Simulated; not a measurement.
# Zn2CdSe3: one candidate of a structure search, part 3 of 4

Aim: relax a trial structure of Zn2CdSe3 and see where it ends.

DFT PBE, scalar-relativistic, plane waves, PAW. Earlier steps stand in the parts before.

## Step 4: Full relaxation

The end of the coarse run is made exact in the group found at a tolerance of 0.06 Å and reduced to its primitive cell.

Input file input.yaml:

```yaml
crystal:
  lattice:
    - [-2.6988831501, 2.6988831501, 5.2987607386]
    - [2.6988831501, -2.6988831501, 5.2987607386]
    - [2.6988831501, 2.6988831501, -5.2987607386]
  atoms:
    - { symbol: Zn, position: [0.5, 0.0, 0.5] }
    - { symbol: Zn, position: [0.0, 0.5, 0.5] }
    - { symbol: Cd, position: [0.0, 0.0, 0.0] }
    - { symbol: Se, position: [0.7585840455, 0.7585840455, 0.0] }
    - { symbol: Se, position: [0.2414159545, 0.2414159545, 0.0] }
    - { symbol: Se, position: [0.5, 0.5, 0.0] }
basis:
  ecutwfc: 420
kpoints:
  mp_grid: { grid: [10, 10, 10] }
hamiltonian:
  xc: pbe
scf:
  occupations: { method: gaussian, width: 0.1 }
output:
  forces: true
  stress: true
  eigenvalues: true
  write_density: true
  write_potential: true
  elf: true
  volumetric_format: npy
relax:
  adjacent_minimum: "off"
  f_tol: 0.01
  max_steps: 80
  cell: { stress_tol: 0.05 }
```

Launch:

```console
$ dft run input.yaml --threads 1 --pin off --max-ram 2560MiB --backend cpu --events-out ev --progress --plain --runs-dir out
```

Log:

```text
Warning: RAYON_NUM_THREADS=1 ignored (pool sized by the plan → 1); use --threads N
Engine: dft, aarch64-unknown-linux-gnu
Pseudopotentials: kind: paw
Pseudopotential: Zn, paw, valence charge 12, recommended cutoff 420 eV (normal), Zn.paw
Pseudopotential: Cd, paw, valence charge 20, recommended cutoff 420 eV (normal), Cd.paw
Pseudopotential: Se, paw, valence charge 16, recommended cutoff 420 eV (normal), Se.paw
Functional definition: PBE
  parameter kappa = 0.804
  parameter beta = 0.06672455060314922
  exchange = pbe_x(kappa = kappa, mu = beta*pi^2/3)
  correlation = pbe_c(beta = beta)
Crystal: 6 atoms, lattice volume = 154.384 Å³
Basis set: ecut = 420 eV, 3001 PW (Γ), exchange–correlation on 90×90×90 points (8 copies of the dense FFT grid, shifted against one another)
Bands: 56, of which v1, the nominal top of the filled ones, is band 46 counted from 1 (45 counted from 0)
Symmetry: 16 space group operations
Space group: I4/mmm (ITA 139), of the structure as read, at distance tolerance 5.4e-5 Å
k-points: 102 of 1000
Non-local potential: Zn, projectors of the file, l = 0: 2, l = 1: 2, l = 2: 3, l = 3: 1
Non-local potential: Cd, projectors of the file, l = 0: 3, l = 1: 2, l = 2: 2, l = 3: 1
Non-local potential: Se, projectors of the file, l = 0: 2, l = 1: 2, l = 2: 3, l = 3: 1
PAW form: soft (Blöchl's): semilocal exchange-correlation on the pseudo side does not see the compensation charge
PAW one-centre angular grid: Zn, 590 points (default); XC on 64 Gauss nodes
PAW one-centre angular grid: Cd, 590 points (default); XC on 64 Gauss nodes
PAW one-centre angular grid: Se, 590 points (default); XC on 64 Gauss nodes
Initial density: superposition of atomic densities (neutral atoms: chi_scale 0, normalization atom), corrected by the library's trained network
Initial wavefunctions: pseudopotential atomic-orbital guess
Functional: x = pbe(κ = 0.804, μ = 0.2195149727645171), c = pbe(β = 0.06672455060314922)
SCF iter   1: F=—  HF=-31298.060472 eV  |F-HF|=—  |Δ(HF+E_count)|=         —  Δρ=2.69e-3  dr2=2.00e-2  ethr=1.77e-3  ⟨swp⟩=6.4  Hψ=20705  notcnv=0  defer=123
preconditioner: auto → LDOS  [metal: Δε(μ)=0.009 eV  Ē_g=10.621 eV  σ=0.100 eV  W_gap=0.05  n_scr=36 (ndim 8)  ℏωp=22.0 eV  f_vac=0.070  D(μ)=4.65/eV (n_scr^D=34)  β→1.0]
SCF iter   2: F=—  HF=-31298.058348 eV  |F-HF|=—  |Δ(HF+E_count)|=   2.12e-3  Δρ=1.61e-3  dr2=3.62e-3  ethr=2.17e-5  ⟨swp⟩=2.0  Hψ=9127  notcnv=0  defer=165
SCF iter   3: F=—  HF=-31298.059699 eV  |F-HF|=—  |Δ(HF+E_count)|=   1.35e-3  Δρ=1.98e-3  dr2=4.23e-3  ethr=3.93e-6  ⟨swp⟩=2.0  Hψ=7798  notcnv=0  defer=165
SCF iter   4: F=—  HF=-31298.057587 eV  |F-HF|=—  |Δ(HF+E_count)|=   2.11e-3  Δρ=3.37e-4  dr2=1.18e-4  ethr=3.93e-6  ⟨swp⟩=2.0  Hψ=7561  notcnv=0  defer=165
SCF iter   5: F=—  HF=-31298.057577 eV  |F-HF|=—  |Δ(HF+E_count)|=   9.96e-6  Δρ=6.94e-5  dr2=7.29e-6  ethr=1.29e-7  ⟨swp⟩=2.0  Hψ=8248  notcnv=0  defer=165
SCF iter   6: F=—  HF=-31298.057632 eV  |F-HF|=—  |Δ(HF+E_count)|=   5.52e-5  Δρ=2.08e-5  dr2=5.08e-7  ethr=7.93e-9  ⟨swp⟩=2.0  Hψ=10015  notcnv=0  defer=165
SCF iter   7: F=-31298.057633 eV  HF=-31298.057633 eV  |F-HF|=1.80e-8  |Δ(HF+E_count)|=   9.58e-7  Δρ=7.91e-6  dr2=6.84e-8  ethr=1.09e-10  ⟨swp⟩=13.5  Hψ=44983  notcnv=0
SCF 1 converged in 7 iterations: F = -31298.057633 eV  dr2 = 6.84e-8
  Residual-converged pass: ⟨swp⟩=1.0  Hψ=6120  notcnv=0  max |occ|·‖R‖ = 7.0e-9 eV (tolerance 1.0e-8 eV)  dr2=6.84e-8  dr2_onsite=9.08e-9  max |Δocc| = 1.4e-10
relax step   1: F+E_penalty+E_count = -31298.05763278 eV  Δ(F+E_penalty+E_count) = +0.000e0 eV  max|allowed force component| = 3.286e-2 eV/Å  Δτ_max = 0.0000 Å  P = -0.174 GPa  Ω = 154.384 Å³  (7 SCF iters, dr2 threshold 1.00e-7 eV, accepted)
Crystal: 6 atoms, lattice volume = 153.781 Å³
Basis set: ecut = 420 eV, 2969 PW (Γ), exchange–correlation on 90×90×90 points (8 copies of the dense FFT grid, shifted against one another)
Initial density: handed on by an earlier stage of this run
Initial wavefunctions: those handed on with the density
iter 1 solved again at ethr=1.54e-5 eV; its pass at ethr=3.10e-3 eV (dr2=1.42e-2 eV) is discarded
SCF iter   1: F=—  HF=-31298.070279 eV  |F-HF|=—  |Δ(HF+E_count)|=         —  Δρ=1.89e-3  dr2=1.35e-2  ethr=1.54e-5  ⟨swp⟩=2.0  Hψ=25865  notcnv=0
preconditioner: auto → LDOS  [metal: Δε(μ)=0.006 eV  Ē_g=10.619 eV  σ=0.100 eV  W_gap=0.03  n_scr=36 (ndim 8)  ℏωp=22.0 eV  f_vac=0.061  D(μ)=4.55/eV (n_scr^D=30)  β→1.0]
SCF iter   2: F=—  HF=-31298.068191 eV  |F-HF|=—  |Δ(HF+E_count)|=   2.09e-3  Δρ=7.77e-4  dr2=1.04e-3  ethr=1.46e-5  ⟨swp⟩=2.0  Hψ=8153  notcnv=0
SCF iter   3: F=—  HF=-31298.068070 eV  |F-HF|=—  |Δ(HF+E_count)|=   1.21e-4  Δρ=6.07e-4  dr2=3.91e-4  ethr=1.13e-6  ⟨swp⟩=2.0  Hψ=9693  notcnv=0
SCF iter   4: F=—  HF=-31298.067950 eV  |F-HF|=—  |Δ(HF+E_count)|=   1.21e-4  Δρ=1.83e-4  dr2=6.99e-5  ethr=4.25e-7  ⟨swp⟩=2.0  Hψ=7441  notcnv=0
SCF iter   5: F=—  HF=-31298.067929 eV  |F-HF|=—  |Δ(HF+E_count)|=   2.06e-5  Δρ=5.55e-5  dr2=6.65e-6  ethr=7.59e-8  ⟨swp⟩=2.0  Hψ=8406  notcnv=0
SCF iter   6: F=-31298.067927 eV  HF=-31298.067928 eV  |F-HF|=2.34e-7  |Δ(HF+E_count)|=   1.36e-6  Δρ=1.35e-5  dr2=3.45e-7  ethr=6.52e-10  ⟨swp⟩=8.0  Hψ=44248  notcnv=0
SCF 2 converged in 6 iterations: F = -31298.067927 eV  dr2 = 3.45e-7
relax step   2: F+E_penalty+E_count = -31298.06792740 eV  Δ(F+E_penalty+E_count) = -1.029e-2 eV  max|allowed force component| = 4.474e-2 eV/Å  Δτ_max = 0.0144 Å  P = +0.096 GPa  Ω = 153.781 Å³  energy of the carried Pulay correction = +1.240e-4 eV  (6 SCF iters, dr2 threshold 6.00e-7 eV, accepted)
Crystal: 6 atoms, lattice volume = 154.785 Å³
Basis set: ecut = 420 eV, 2977 PW (Γ), exchange–correlation on 90×90×90 points (8 copies of the dense FFT grid, shifted against one another)
iter 1 solved again at ethr=1.46e-5 eV; its pass at ethr=3.10e-3 eV (dr2=1.34e-2 eV) is discarded
SCF iter   1: F=—  HF=-31298.072342 eV  |F-HF|=—  |Δ(HF+E_count)|=         —  Δρ=1.83e-3  dr2=1.28e-2  ethr=1.46e-5  ⟨swp⟩=2.1  Hψ=25979  notcnv=0
preconditioner: auto → LDOS  [metal: Δε(μ)=0.016 eV  Ē_g=10.586 eV  σ=0.100 eV  W_gap=0.09  n_scr=36 (ndim 8)  ℏωp=21.9 eV  f_vac=0.062  D(μ)=4.51/eV (n_scr^D=30)  β→1.0]
SCF iter   2: F=—  HF=-31298.070417 eV  |F-HF|=—  |Δ(HF+E_count)|=   1.92e-3  Δρ=6.83e-4  dr2=8.42e-4  ethr=1.39e-5  ⟨swp⟩=2.0  Hψ=8078  notcnv=0
SCF iter   3: F=—  HF=-31298.070336 eV  |F-HF|=—  |Δ(HF+E_count)|=   8.13e-5  Δρ=6.03e-4  dr2=3.70e-4  ethr=9.15e-7  ⟨swp⟩=2.0  Hψ=10168  notcnv=0
SCF iter   4: F=—  HF=-31298.070172 eV  |F-HF|=—  |Δ(HF+E_count)|=   1.63e-4  Δρ=1.92e-4  dr2=7.19e-5  ethr=4.03e-7  ⟨swp⟩=2.0  Hψ=7597  notcnv=0
SCF iter   5: F=—  HF=-31298.070203 eV  |F-HF|=—  |Δ(HF+E_count)|=   3.08e-5  Δρ=5.37e-5  dr2=5.99e-6  ethr=7.82e-8  ⟨swp⟩=2.0  Hψ=8375  notcnv=0
SCF iter   6: F=—  HF=-31298.070202 eV  |F-HF|=—  |Δ(HF+E_count)|=   1.19e-6  Δρ=1.71e-5  dr2=4.34e-7  ethr=6.52e-9  ⟨swp⟩=2.0  Hψ=8786  notcnv=0
SCF iter   7: F=-31298.070202 eV  HF=-31298.070202 eV  |F-HF|=6.49e-9  |Δ(HF+E_count)|=   8.00e-8  Δρ=2.84e-6  dr2=1.09e-8  ethr=1.93e-10  ⟨swp⟩=10.7  Hψ=45285  notcnv=0
SCF 3 converged in 7 iterations: F = -31298.070202 eV  dr2 = 1.09e-8
relax step   3: F+E_penalty+E_count = -31298.07020199 eV  Δ(F+E_penalty+E_count) = -2.275e-3 eV  max|allowed force component| = 6.411e-3 eV/Å  Δτ_max = 0.0169 Å  P = -0.058 GPa  Ω = 154.785 Å³  energy of the carried Pulay correction = -8.222e-5 eV  (7 SCF iters, dr2 threshold 1.78e-7 eV, accepted)
Crystal: 6 atoms, lattice volume = 154.422 Å³
iter 1 solved again at ethr=3.65e-7 eV; its pass at ethr=3.10e-3 eV (dr2=3.35e-4 eV) is discarded
SCF iter   1: F=—  HF=-31298.070378 eV  |F-HF|=—  |Δ(HF+E_count)|=         —  Δρ=2.63e-4  dr2=3.18e-4  ethr=3.65e-7  ⟨swp⟩=2.0  Hψ=23977  notcnv=0
preconditioner: auto → LDOS  [metal: Δε(μ)=0.005 eV  Ē_g=10.596 eV  σ=0.100 eV  W_gap=0.03  n_scr=36 (ndim 8)  ℏωp=22.0 eV  f_vac=0.062  D(μ)=4.62/eV (n_scr^D=34)  β→1.0]
SCF iter   2: F=—  HF=-31298.070340 eV  |F-HF|=—  |Δ(HF+E_count)|=   3.77e-5  Δρ=6.17e-5  dr2=8.32e-6  ethr=3.46e-7  ⟨swp⟩=1.9  Hψ=5919  notcnv=0
SCF iter   3: F=—  HF=-31298.070386 eV  |F-HF|=—  |Δ(HF+E_count)|=   4.57e-5  Δρ=5.79e-5  dr2=3.61e-6  ethr=9.04e-9  ⟨swp⟩=2.0  Hψ=10425  notcnv=0
SCF iter   4: F=—  HF=-31298.070385 eV  |F-HF|=—  |Δ(HF+E_count)|=   1.41e-6  Δρ=1.82e-5  dr2=3.65e-7  ethr=3.93e-9  ⟨swp⟩=2.0  Hψ=10418  notcnv=0
SCF iter   5: F=-31298.070384 eV  HF=-31298.070384 eV  |F-HF|=4.87e-9  |Δ(HF+E_count)|=   1.55e-7  Δρ=4.50e-6  dr2=1.60e-8  ethr=1.90e-11  ⟨swp⟩=7.6  Hψ=42508  notcnv=0
SCF 4 converged in 5 iterations: F = -31298.070384 eV  dr2 = 1.60e-8
relax step   4: F+E_penalty+E_count = -31298.07038439 eV  Δ(F+E_penalty+E_count) = -1.824e-4 eV  max|allowed force component| = 2.176e-3 eV/Å  Δτ_max = 0.0014 Å  P = +0.015 GPa  Ω = 154.422 Å³  energy of the carried Pulay correction = -7.730e-6 eV  (5 SCF iters, dr2 threshold 1.75e-8 eV, accepted)
Initial wavefunctions: pseudopotential atomic-orbital guess (no wavefunctions were taken with the density)
iter 1 solved again at ethr=5.93e-7 eV; its pass at ethr=3.10e-3 eV (dr2=5.46e-4 eV) is discarded
SCF iter   1: F=—  HF=-31298.066397 eV  |F-HF|=—  |Δ(HF+E_count)|=         —  Δρ=3.33e-4  dr2=4.18e-6  ethr=5.93e-7  ⟨swp⟩=3.0  Hψ=33597  notcnv=0
preconditioner: auto → LDOS  [metal: Δε(μ)=0.005 eV  Ē_g=10.596 eV  σ=0.100 eV  W_gap=0.03  n_scr=36 (ndim 8)  ℏωp=22.0 eV  f_vac=0.063  D(μ)=4.61/eV (n_scr^D=34)  β→1.0]
SCF iter   2: F=—  HF=-31298.070363 eV  |F-HF|=—  |Δ(HF+E_count)|=   3.97e-3  Δρ=1.13e-5  dr2=3.83e-7  ethr=4.55e-9  ⟨swp⟩=2.5  Hψ=8904  notcnv=0
SCF iter   3: F=—  HF=-31298.070363 eV  |F-HF|=—  |Δ(HF+E_count)|=   1.76e-7  Δρ=6.28e-6  dr2=5.66e-8  ethr=4.17e-10  ⟨swp⟩=2.0  Hψ=9329  notcnv=0
SCF iter   4: F=—  HF=-31298.070363 eV  |F-HF|=—  |Δ(HF+E_count)|=   8.90e-8  Δρ=7.23e-6  dr2=5.34e-8  ethr=6.15e-11  ⟨swp⟩=2.0  Hψ=10419  notcnv=0
SCF iter   5: F=—  HF=-31298.070363 eV  |F-HF|=—  |Δ(HF+E_count)|=   2.73e-8  Δρ=2.30e-6  dr2=7.44e-9  ethr=5.80e-11  ⟨swp⟩=2.0  Hψ=8165  notcnv=0
SCF iter   6: F=—  HF=-31298.070363 eV  |F-HF|=—  |Δ(HF+E_count)|=   1.03e-9  Δρ=5.18e-7  dr2=4.63e-10  ethr=8.08e-12  ⟨swp⟩=2.0  Hψ=7864  notcnv=0
SCF iter   7: F=-31298.070363 eV  HF=-31298.070363 eV  |F-HF|=2.18e-11  |Δ(HF+E_count)|=   1.35e-9  Δρ=1.52e-7  dr2=2.13e-11  ethr=1.00e-12  ⟨swp⟩=4.9  Hψ=29676  notcnv=0
SCF 5 converged in 7 iterations: F = -31298.070363 eV  dr2 = 2.13e-11
relax step   5: F+E_penalty+E_count = -31298.07036311 eV  Δ(F+E_penalty+E_count) = +2.129e-5 eV  max|allowed force component| = 2.216e-3 eV/Å  Δτ_max = 0.0000 Å  P = +0.014 GPa  Ω = 154.422 Å³  stress off target by 1.76e-2 GPa  SCF on the basis re-selected at this cell (its energy is not comparable with the rows above)  (7 SCF iters)
basis re-selected at this cell: Δ(F+E_penalty+E_count) = +2.129e-5 eV, ΔP = -0.001 GPa vs the last step (what re-selecting the basis moved, of the pressure what is left beyond the Pulay correction that the steps carried, after the strain that the cell walked since its last selection, with what the two solves' SCF thresholds leave and, on support functions, any second-order correction that the steps lacked; it is no measure of the basis error at this ecutwfc). This SCF's stress stands 1.76e-2 GPa from its target on what of the cell is left free (relax.cell.stress_tol is 5.00e-2 GPa) and its largest allowed force component is 2.22e-3 eV/Å (relax.f_tol is 1.00e-2 eV/Å): within both
SCF converged after 7 iterations
Free energy (F): -31298.070363 eV
Harris-Foulkes:  -31298.070363 eV  (|F-HF|=2.18e-11)
Internal energy: -31298.047336 eV  (E = F + TS)
E sigma→0 (E₀):  -31298.058849 eV
Entropy (-TS):   -0.023027 eV (-3.838 meV/atom)
Fermi energy:    6.895076 eV
--- Per-component energies (eV) ---
  E_band       = -1726.535830
  E_kinetic    = 1114.281521
  E_local      = -15360.789114  (includes V_loc(G=0)·N_el)
  E_nonlocal   = -524.997420
  E_hartree    = 7167.885591
  E_xc         = -758.856498
  E_vxc        = -613.225040  (∫ρ·V_xc dr)
  E_paw        = -13472.447490  (= ΣΔE_a)
  E_vpaw       = -677.574754  (= ΣTr[D̂ρ^β])
  E_aug_tail   = -0.002512  (compensation charges beyond the density's cutoff)
  E_ewald      = -9463.121414
  E_smearing   = -0.023027  (= −TS)
  E_closure    = -0.000000  (closes the sum)
  Σ components = -31298.070363   (vs F -31298.070363, Δ=0.00e0)
--- Forces (eV/Å), atoms counted from 1 ---
  atom   1  Zn    -0.00000000     0.00000000    -0.00000000
  atom   2  Zn     0.00000000     0.00000000    -0.00000000
  atom   3  Cd     0.00000000     0.00000000    -0.00000000
  atom   4  Se     0.00000000    -0.00000000     0.00221631
  atom   5  Se     0.00000000    -0.00000000    -0.00221631
  atom   6  Se    -0.00000000     0.00000000     0.00000000
  max |Σ_I F_I| component: 4.34e-18 eV/Å
--- Stress (GPa, compression-positive) ---
        0.011709       0.000000      -0.000000
        0.000000       0.011709      -0.000000
       -0.000000      -0.000000       0.017556
  P = ⅓ Tr σ = 0.0137 GPa (0.137 kbar)
--- Band table (eV; the first three rows and the last of 102) ---
  k-point 0: bands = ["-95.8560", "-56.9143", "-56.9143", "-56.8893", "-41.5882", "-41.5634", "-41.5634", "-41.4951", "-41.4940", "-40.3620", "-40.3617", "-40.3093", "-40.3093", "-40.3093", "-40.3093", "-40.1667", "-40.1665", "-40.1665", "-40.1658", "-7.1662", "-4.9559", "-4.9144", "-2.1755", "-1.8539", "-1.8172", "-1.7907", "-1.7907", "-0.1205", "0.0969", "0.1017", "0.1017", "0.1023", "0.1295", "0.1295", "0.1377", "0.2470", "0.2699", "1.8900", "2.1720", "3.0889", "3.0889", "5.1463", "5.1463", "5.7603", "6.3079", "6.3079", "6.9516", "8.3735", "9.3510", "9.3510", "9.9579", "11.1108", "11.5789", "12.8012", "14.4122", "15.6305"]
  k-point 1: bands = ["-95.8560", "-56.9143", "-56.9143", "-56.8893", "-41.5882", "-41.5634", "-41.5634", "-41.4951", "-41.4940", "-40.3620", "-40.3617", "-40.3093", "-40.3093", "-40.3093", "-40.3093", "-40.1667", "-40.1665", "-40.1664", "-40.1659", "-7.1456", "-4.9439", "-4.9402", "-2.1537", "-1.8449", "-1.8119", "-1.7875", "-1.7854", "-0.1124", "0.0755", "0.0902", "0.0980", "0.1038", "0.1150", "0.1265", "0.1273", "0.2117", "0.2417", "1.8967", "1.9432", "2.9433", "3.5468", "5.0579", "5.2939", "5.7389", "5.7724", "6.6298", "7.1631", "8.3544", "9.0554", "9.5209", "10.1620", "11.3444", "11.4103", "13.1564", "14.7216", "15.5940"]
  k-point 2: bands = ["-95.8560", "-56.9143", "-56.9143", "-56.8893", "-41.5882", "-41.5634", "-41.5634", "-41.4951", "-41.4940", "-40.3620", "-40.3618", "-40.3093", "-40.3093", "-40.3093", "-40.3093", "-40.1666", "-40.1665", "-40.1664", "-40.1659", "-7.0916", "-5.0061", "-4.9123", "-2.0932", "-1.8262", "-1.7852", "-1.7791", "-1.7722", "-0.0928", "-0.0103", "0.0581", "0.0736", "0.0939", "0.1056", "0.1072", "0.1220", "0.1264", "0.1755", "1.6047", "2.0829", "2.6237", "4.0387", "4.8496", "5.2095", "5.7090", "5.9395", "7.0803", "7.2808", "8.3085", "8.6200", "10.0539", "10.6843", "10.9713", "11.7608", "13.7851", "14.5094", "15.0654"]
  k-point 101: bands = ["-95.8560", "-56.9143", "-56.9143", "-56.8893", "-41.5882", "-41.5634", "-41.5634", "-41.4951", "-41.4940", "-40.3619", "-40.3618", "-40.3093", "-40.3093", "-40.3093", "-40.3093", "-40.1667", "-40.1665", "-40.1665", "-40.1658", "-6.9810", "-5.4394", "-4.7791", "-2.1765", "-1.8728", "-1.8164", "-1.7791", "-1.7791", "-0.1225", "0.0972", "0.0992", "0.1074", "0.1074", "0.1282", "0.1282", "0.1376", "0.1848", "0.2651", "2.3938", "2.5998", "2.7155", "2.7155", "5.5365", "5.6636", "5.6636", "6.7674", "6.8685", "6.8685", "7.4383", "8.8942", "8.8942", "10.2496", "11.4601", "11.8321", "12.9274", "12.9274", "13.6378"]
--- Relaxed structure (4 steps of the walk, 4 accepted, 1 SCFs on fresh bases) ---
  F+E_penalty+E_count = -31298.07036311 eV   max|allowed force component| = 2.216e-3 eV/Å   (the final SCF, on the basis selected at the relaxed cell)
  cell:  # Å, volume = 154.4217 Å³
    - [-2.7209831380055403, 2.7209831380055403, 5.214307601078459]
    - [2.7209831380055403, -2.7209831380055403, 5.214307601078459]
    - [2.7209831380055403, 2.7209831380055403, -5.214307601078459]
  atoms:
    - { symbol: Zn, position: [0.5000000000000001, 2.387166730046818e-20, 0.5000000000000001] }
    - { symbol: Zn, position: [2.3871667300468216e-20, 0.5000000000000001, 0.5000000000000001] }
    - { symbol: Cd, position: [2.3871667300468123e-20, 2.38716673004683e-20, 1.6960837057775138e-34] }
    - { symbol: Se, position: [0.7557596222749074, 0.7557596222749074, -1.7943058199476006e-34] }
    - { symbol: Se, position: [0.2442403777250926, 0.2442403777250926, -1.4779743426066442e-34] }
    - { symbol: Se, position: [0.5, 0.5, 9.214003693988248e-35] }
```

It took 5.3 min on 1 thread of Arm Neoverse V2, shared host; peak memory 0.89 GiB.

The steps of the relaxation:

```
step  energy from step 1 (eV/cell)  largest force component (eV/Å)  pressure (GPa)  volume (Å³)
   1                        0.0000                          0.0329           -0.17       154.38
   2                       -0.0103                          0.0447            0.10       153.78
   3                       -0.0126                          0.0064           -0.06       154.78
   4                       -0.0128                          0.0022            0.01       154.42
   5                       -0.0127                          0.0022            0.01       154.42
```

Step 1 is the start. Step 5 repeats the geometry before it on a plane-wave basis chosen anew for that cell, so its energy need not be comparable with the rows above.

Lengths and angles in the start's conventional setting:

|  | before | after | change |
| --- | --- | --- | --- |
| a (Å) | 5.398 | 5.442 | +0.8 % |
| b (Å) | 5.398 | 5.442 | +0.8 % |
| c (Å) | 10.598 | 10.429 | -1.6 % |
| volume (Å³/atom) | 25.73 | 25.74 | 0.0 % |
| shortest distance (Å) | 2.558 | 2.547 | -0.4 % |
| space group (0.01 Å) | I4/mmm | I4/mmm | same |

The run keeps the 16 symmetry operations of the start, so it could not have lowered the symmetry.

The maps below are laid out on this run's own conventional cell (a, b, c = 5.442, 5.442, 10.429 Å).

Density in a lattice plane of the grid's cell (edges 5.44 and 10.43 Å, at 0.000 of the third edge), which holds Zn and Cd and Se.

Ten even steps from '0' (0.01 e/Å³) to '9' (44.70 e/Å³):
```
100000100000
000000000000
000000000000
100000000000
910000000001
000000000000
000000000000
000000000000
100000100000
920001910002
100000100000
000000000000
000000000000
000000000000
910000000001
100000000000
000000000000
000000000000
100000100000
520001910002
```
Columns run along the first of these edges and rows up along the second, over one cell in 12 and 20 even steps from the bottom left corner. Atoms in the plane (fractional): Zn at (0.50, 0.50), Zn at (0.50, 0.00), Cd at (0.00, 0.00), Se at (0.00, 0.76), Se at (0.00, 0.24), Se at (0.00, 0.50).

ELF in the same plane.

Ten even steps from ' ' (0.00) to '@' (0.92):
```
**==::::::..  ..::::::==
::::::::....::....::::::
****++--..  ..  ..--++**
==##%%**::      ::**%%##
..**%%##::      ::##%%**
**##%%++..      ..++%%##
**++--..    ..    ..--++
**++--......::......--++
**####==::..  ..::==####
..++%%++::      ::++%%++
**####==::..  ..::==####
**++--......::......--++
**++--..    ..    ..--++
**##%%++..      ..++%%##
..**%%##::      ::##%%**
==##%%**::      ::**%%##
****++--..  ..  ..--++**
::::::::....::....::::::
**==::::::..  ..::::::==
@@**--::::      ::::--**
```
Columns run along the first of these edges and rows up along the second, over one cell in 12 and 20 even steps from the bottom left corner. Atoms in the plane (fractional): Zn at (0.50, 0.50), Zn at (0.50, 0.00), Cd at (0.00, 0.00), Se at (0.00, 0.76), Se at (0.00, 0.24), Se at (0.00, 0.50).

Both are smooth fields of the valence electrons: close to the nuclei they are not physical.

The highest ELF values outside the cores: 0.84 beside Se, off the lines to its neighbours, 0.9 Å from Se; 0.81 in the shell around Se, 0.8 Å from Se.

(Part 3 of 4 ends here.)
